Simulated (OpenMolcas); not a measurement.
**C6H5N3 (SMILES c1ccc2[nH]nnc2c1): a chain of runs**

Aim: the energy (HF/ANO-RCC-MB), then a single-point energy (CASSCF(2,2)/ANO-RCC-VDZ), then the energy along one coordinate (CASPT2(2,2)/ANO-RCC-VDZ), then an energy scan (SC-NEVPT2(2,2)/ANO-RCC-VDZ), then an energy scan (MC-PDFT[tPBE](2,2)/ANO-RCC-VDZ) of C6H5N3. 

The calculation is run with OpenMolcas 26.06.

### 1 The structure to begin with

C6H5N3: 14 atoms, total charge 0, spin state singlet. As SMILES, `c1ccc2[nH]nnc2c1`. The shape is that of a PBE0-D4/def2-TZVP optimisation.

Bond lengths: C1–C2 1.408 Å, C2–C3 1.378 Å, C3–C4 1.394 Å, C4–N5 1.355 Å, N5–N6 1.344 Å, N6–N7 1.278 Å, C4–C8 1.400 Å, N7–C8 1.372 Å, C1–C9 1.376 Å, C8–C9 1.395 Å, C1–H10 1.083 Å, C2–H11 1.084 Å, C3–H12 1.083 Å, N5–H13 1.005 Å, C9–H14 1.083 Å. Some angles: C1–C2–C3 122.1°, C2–C1–C9 121.5°, C2–C3–C4 116.1°, C3–C4–N5 134.7°, C3–C4–C8 122.3°, N5–C4–C8 102.9°, C4–N5–N6 111.0°, N5–N6–N7 109.1°, N6–N7–C8 108.5°, C4–C8–N7 108.4°.

### 2 A single-point energy at HF/ANO-RCC-MB (DKH2) (run 1)

mol.xyz reads:

```xyz
14

C     -0.379890    -1.702040    -0.661110
C      0.924140    -1.497560    -0.172080
C      1.330740    -0.286120     0.342800
C      0.375500     0.728760     0.352340
N      0.361870     2.022000     0.756260
N     -0.840950     2.580800     0.541220
N     -1.617780     1.713310     0.014440
C     -0.924550     0.538340    -0.130950
C     -1.318490    -0.695620    -0.648810
H     -0.643040    -2.676600    -1.054510
H      1.628790    -2.320500    -0.202590
H      2.336470    -0.138800     0.716680
H      1.091280     2.576540     1.168810
H     -2.324120    -0.842490    -1.022510
```

step1.input reads:

```
>>> EXPORT MOLCAS_PRINT=2

&GATEWAY
 Coord
 mol.xyz
 Basis
 ANO-RCC-MB
 Group
 NoSym

&SEWARD

&SCF
 PrOrbitals
 0

&LOCALISATION
 Occupied
 Freeze
 Pipek-Mezey

&LOCALISATION
 FileOrb
 $Project.LocOrb
 Virtual
 Pipek-Mezey
```

Command:

```
$ export MOLCAS_MEM=1860
$ pymolcas step1.input > step1.log
```

Standard output:

```text
--- Start Module: gateway ---
[...]
--- Stop Module: gateway /rc=_RC_ALL_IS_WELL_ ---
[...]
      Basis functions           50
[...]
       Convergence after  13 Iterations
[...]
::    Total SCF energy                               -393.1190932109
[...]
      Total spin, S                                     0.0000000000
[...]
      Total electronic charge=   62.000000
      Total            charge=   -0.000000
[...]
      Dipole Moment (debye):
      Origin of the operator (angstrom)=   -0.2282    0.4204    0.0585
                   X=  3.3569E+00               Y= -1.3599E+00               Z=  6.6326E-01           Total=  3.6822E+00
      Quadrupole Moment (debye*angstrom):
[...]
--- Start Module: localisation ---
[...]
--- Stop Module: localisation /rc=_RC_ALL_IS_WELL_ ---
--- Start Module: localisation ---
[...]
--- Stop Module: localisation /rc=_RC_ALL_IS_WELL_ ---
[...]
```

Run time: 8.7 s. Hardware: 1 thread of Intel Xeon 6975P-C (Granite Rapids), shared host; peak memory 0.41 GiB.

### 3 A single-point energy at CASSCF(2,2)/ANO-RCC-VDZ (DKH2, RICD fitting) (run 2)

mol.xyz is that of step 2.

step2.input reads:

```
&gateway
coord
mol.xyz
basis
ANO-RCC-MB
group
NoSym
&seward
&rasscf
fileorb
$CurrDir/step1.LocOrb
alter
2
1 11 31
1 32 36
spin
1
nactel
2 0 0
inactive
30
ras2
2
orblisting
Nothing
>>> COPY $Project.RunFile RUNFIL1
>>> COPY $Project.RasOrb INPORB
&gateway
coord
mol.xyz
basis
ANO-RCC-VDZ
group
NoSym
ricd
&seward
>>> COPY $Project.RunFile RUNFIL2
&expbas
&rasscf
fileorb
$Project.ExpOrb
spin
1
nactel
2 0 0
inactive
30
ras2
2
orblisting
Nothing
```

Command:

```
$ export MOLCAS_MEM=1860
$ pymolcas step2.input > step2.log
```

Standard output:

```text
--- Start Module: gateway ---
[...]
--- Stop Module: gateway /rc=_RC_ALL_IS_WELL_ ---
[...]
      Basis functions           50
[...]
      Number of active orbitals                  2
[...]
      Spin quantum number                      0.0
[...]
      Active orbitals                            2
[...]
      Number of CSFs                             3
[...]
      Number of root(s) required                 1
[...]
      Convergence after 10 iterations
[...]
      printout of CI-coefficients larger than  0.05 for root  1
      energy=    -393.134131
      conf/sym  11     Coeff  Weight
             1  20   0.99584 0.99170
             3  02  -0.09110 0.00830
      Natural orbitals and occupation numbers for root  1
      sym 1:   1.983401   0.016599
      ************************************************************************************************************************
      *                                                    Final results                                                     *
[...]
::    RASSCF root number  1 Total energy:   -393.13413050
[...]
      Basis functions           91
[...]
--- Start Module: expbas ---
[...]
--- Stop Module: expbas /rc=_RC_ALL_IS_WELL_ ---
--- Start Module: rasscf ---
[...]
      Convergence after 12 iterations
[...]
      Natural orbitals and occupation numbers for root  1
      sym 1:   1.982609   0.017391
      ************************************************************************************************************************
      *                                                    Final results                                                     *
[...]
::    RASSCF root number  1 Total energy:   -393.51592854
[...]
      Total electronic charge=   62.000000
      Total            charge=   -0.000000
[...]
      Dipole Moment (debye):
      Origin of the operator (angstrom)=   -0.2282    0.4204    0.0585
                   X=  3.9745E+00               Y= -2.5054E+00               Z=  5.0255E-01           Total=  4.7251E+00
      Quadrupole Moment (debye*angstrom):
[...]
--- Stop Module: rasscf /rc=_RC_ALL_IS_WELL_ ---
[...]
```

It took 12 s on 1 thread of Intel Xeon 6975P-C (Granite Rapids), shared host; peak memory 0.41 GiB.

### 4 An energy scan at CASPT2(2,2)/ANO-RCC-VDZ (DKH2, RICD fitting, ipea shift 0.25 Eh, pt2 variant SS) (run 3)

step3.inp reads:

```
>>> COPY $CurrDir/step2.RasOrb $Project.RasOrb
>>> ForEach K in (1, 2, 3, 4, 5, 6, 7, 8, 9)

&GATEWAY
  COORD=$CurrDir/point$K.xyz
  BASIS=ANO-RCC-VDZ
  GROUP=NoSym
  RICD

&SEWARD

&RASSCF
  FILEORB=$Project.RasOrb
  SPIN=1
  NACTEL=2 0 0
  INACTIVE=30
  RAS2=2
  ORBLISTING=Nothing

&CASPT2
  IMAGINARY=0.2
  FROZEN=9
>>> EndDo
```

Command:

```
$ export MOLCAS_MEM=1860
$ pymolcas step3.inp > step3.log
```

Standard output (excerpt; [...] marks lines left out):

```text
[...]
      Basis functions           91
[...]
      Number of active orbitals                  2
[...]
      Spin quantum number                      0.0
[...]
      Active orbitals                            2
[...]
      Number of CSFs                             3
[...]
      Number of root(s) required                 1
[...]
      Convergence after  9 iterations
[...]
      Natural orbitals and occupation numbers for root  1
      sym 1:   1.987609   0.012391
      ************************************************************************************************************************
      *                                                    Final results                                                     *
[...]
::    RASSCF root number  1 Total energy:   -393.50309778
[...]
      E2 (Variational):          -0.8480813307
[...]
::    CASPT2 Root  1     Total energy:   -394.35117911
[...]
      Convergence after 12 iterations
[...]
      Natural orbitals and occupation numbers for root  1
      sym 1:   1.982601   0.017399
      ************************************************************************************************************************
      *                                                    Final results                                                     *
[...]
      Convergence after 11 iterations
[...]
      Natural orbitals and occupation numbers for root  1
      sym 1:   1.864468   0.135532
      ************************************************************************************************************************
      *                                                    Final results                                                     *
[...]
      Convergence after 12 iterations
[...]
      Natural orbitals and occupation numbers for root  1
      sym 1:   1.722548   0.277452
      ************************************************************************************************************************
      *                                                    Final results                                                     *
[...]
      Convergence after 12 iterations
[...]
::    RASSCF root number  1 Total energy:   -393.32294775
[...]
::    CASPT2 Root  1     Total energy:   -394.17812113
[...]
      Convergence after 11 iterations
[...]
::    RASSCF root number  1 Total energy:   -393.31198614
[...]
      E2 (Variational):          -0.8527250289
[...]
::    CASPT2 Root  1     Total energy:   -394.16471117
[...]
```

Run time: 43 s. Hardware: 1 thread of Intel Xeon 6975P-C (Granite Rapids), shared host; peak memory 0.079 GiB.

The scan, from its lowest point:

| H13–N5 (Å) | energy (kJ/mol) |
| --- | --- |
| 0.904 | 36.5 |
| 1.005 | 0.0 |
| 1.105 | 10.8 |
| 1.256 | 70.3 |
| 1.457 | 176.0 |
| 1.708 | 300.8 |
| 2.010 | 411.5 |
| 2.412 | 490.8 |
| 3.015 | 526.0 |

### 5 An energy scan at SC-NEVPT2(2,2)/ANO-RCC-VDZ (DKH2, RICD fitting, pt2 variant SC-NEVPT2) (run 4)

step4.inp reads:

```
>>> COPY $CurrDir/step2.RasOrb $Project.RasOrb
>>> ForEach K in (1, 2, 3, 4, 5, 6, 7, 8, 9)

&GATEWAY
  Coord
  $CurrDir/point$K.xyz
  Basis
  ANO-RCC-VDZ
  Group
  NoSym
  RICD

&SEWARD

&RASSCF
  FileOrb
  $Project.RasOrb
  Spin
  1
  Nactel
  2 0 0
  Inactive
  30
  Ras2
  2
  OrbListing
  Nothing

&CASPT2
  SC-NEVPT2
  Frozen
  9
>>> EndDo
```

Command:

```
$ export MOLCAS_MEM=1860
$ pymolcas step4.inp > step4.log
```

Standard output (excerpt; [...] marks lines left out):

```text
[...]
      Basis functions           91
[...]
      Number of active orbitals                  2
[...]
      Spin quantum number                      0.0
[...]
      Active orbitals                            2
[...]
      Number of CSFs                             3
[...]
      Number of root(s) required                 1
[...]
      Convergence after  9 iterations
[...]
      Natural orbitals and occupation numbers for root  1
      sym 1:   1.987609   0.012391
      ************************************************************************************************************************
      *                                                    Final results                                                     *
[...]
::    RASSCF root number  1 Total energy:   -393.50309778
[...]
      E2 (Variational):          -0.8480346700
[...]
::    SC-NEVPT2 Root  1     Total energy:   -394.35107508
[...]
      Convergence after 12 iterations
[...]
      Natural orbitals and occupation numbers for root  1
      sym 1:   1.982601   0.017399
      ************************************************************************************************************************
      *                                                    Final results                                                     *
[...]
      Convergence after 11 iterations
[...]
      Natural orbitals and occupation numbers for root  1
      sym 1:   1.864468   0.135532
      ************************************************************************************************************************
      *                                                    Final results                                                     *
[...]
      Convergence after 12 iterations
[...]
      Natural orbitals and occupation numbers for root  1
      sym 1:   1.722548   0.277452
      ************************************************************************************************************************
      *                                                    Final results                                                     *
[...]
      Convergence after 12 iterations
[...]
::    RASSCF root number  1 Total energy:   -393.32294775
[...]
::    SC-NEVPT2 Root  1     Total energy:   -394.17274108
[...]
      Convergence after 11 iterations
[...]
::    RASSCF root number  1 Total energy:   -393.31198614
[...]
      E2 (Variational):          -0.8472880019
[...]
::    SC-NEVPT2 Root  1     Total energy:   -394.15927414
[...]
```

Wall time 36 s (1 thread of Intel Xeon 6975P-C (Granite Rapids), shared host); peak memory 0.079 GiB.

The scan, from its lowest point:

| H13–N5 (Å) | energy (kJ/mol) |
| --- | --- |
| 0.904 | 37.6 |
| 1.005 | 0.0 |
| 1.105 | 10.2 |
| 1.256 | 69.4 |
| 1.457 | 176.3 |
| 1.708 | 304.8 |
| 2.010 | 421.7 |
| 2.412 | 505.8 |
| 3.015 | 541.1 |

### 6 The energy along one coordinate at MC-PDFT[tPBE](2,2)/ANO-RCC-VDZ (DKH2, RICD fitting) (run 5)

step5.input reads:

```
>>> COPY $CurrDir/step2.RasOrb $Project.RasOrb
>>> ForEach K in (1, 2, 3, 4, 5, 6, 7, 8, 9)
&GATEWAY
Coord = $CurrDir/point$K.xyz
Basis = ANO-RCC-VDZ
Group = NoSym
RICD
&SEWARD
&RASSCF
FileOrb = $Project.RasOrb
Spin = 1
Nactel = 2 0 0
Inactive = 30
Ras2 = 2
OrbListing = Nothing
&MCPDFT
KSDFT = T:PBE
>>> EndDo
```

Command:

```
$ export MOLCAS_MEM=1860
$ pymolcas step5.input > step5.log
```

Standard output (excerpt; [...] marks lines left out):

```text
--- Start Module: gateway ---
[...]
      Basis functions           91
[...]
      Number of active orbitals                  2
[...]
      Spin quantum number                      0.0
[...]
      Active orbitals                            2
[...]
      Number of CSFs                             3
[...]
      Number of root(s) required                 1
[...]
      Convergence after  9 iterations
[...]
      Natural orbitals and occupation numbers for root  1
      sym 1:   1.987609   0.012391
      ************************************************************************************************************************
      *                                                    Final results                                                     *
[...]
::    RASSCF root number  1 Total energy:   -393.50309778
[...]
::    MCPDFT root number  1 Total energy:   -395.51568929
[...]
      Convergence after 12 iterations
[...]
      Natural orbitals and occupation numbers for root  1
      sym 1:   1.982601   0.017399
      ************************************************************************************************************************
      *                                                    Final results                                                     *
[...]
      Convergence after 11 iterations
[...]
      Natural orbitals and occupation numbers for root  1
      sym 1:   1.864468   0.135532
      ************************************************************************************************************************
      *                                                    Final results                                                     *
[...]
      Convergence after 12 iterations
[...]
      Natural orbitals and occupation numbers for root  1
      sym 1:   1.722548   0.277452
      ************************************************************************************************************************
      *                                                    Final results                                                     *
[...]
      Convergence after 12 iterations
[...]
::    RASSCF root number  1 Total energy:   -393.32294775
[...]
::    MCPDFT root number  1 Total energy:   -395.32267972
[...]
      Convergence after 11 iterations
[...]
::    RASSCF root number  1 Total energy:   -393.31198614
[...]
      Total electronic charge=   62.000000
      Total            charge=   -0.000000
[...]
::    MCPDFT root number  1 Total energy:   -395.30572363
[...]
```

Run time: 47 s. Hardware: 1 thread of Intel Xeon 6975P-C (Granite Rapids), shared host; peak memory 0.079 GiB.

The scan, from its lowest point:

| H13–N5 (Å) | energy (kJ/mol) |
| --- | --- |
| 0.904 | 34.7 |
| 1.005 | 0.0 |
| 1.105 | 12.8 |
| 1.256 | 75.4 |
| 1.457 | 185.8 |
| 1.708 | 318.4 |
| 2.010 | 443.2 |
| 2.412 | 541.5 |
| 3.015 | 586.0 |

### 7 What came out

| quantity | value |
| --- | --- |
| run 1, HF/ANO-RCC-MB: total energy | -393.11909 Eh |
| run 1, HF/ANO-RCC-MB: dipole moment | 3.68 D |
| run 1, HF/ANO-RCC-MB: HOMO energy | -10.38 eV |
| run 1, HF/ANO-RCC-MB: LUMO energy | 2.16 eV |
| run 1, HF/ANO-RCC-MB: HOMO–LUMO gap | 12.54 eV |
| run 2, CASSCF(2,2)/ANO-RCC-VDZ: total energy | -393.51593 Eh |
| run 2, CASSCF(2,2)/ANO-RCC-VDZ: dipole moment (CASSCF density) | 4.73 D |
| run 3, CASPT2(2,2)/ANO-RCC-VDZ: lowest energy of the scan | -394.36507 Eh |
| run 4, SC-NEVPT2(2,2)/ANO-RCC-VDZ: lowest energy of the scan | -394.36538 Eh |
| run 5, MC-PDFT[tPBE](2,2)/ANO-RCC-VDZ: lowest energy of the scan | -395.52892 Eh |

In words: Mulliken charges (run 1, HF/ANO-RCC-MB) run from -0.31 on N5 to +0.34 on H13.
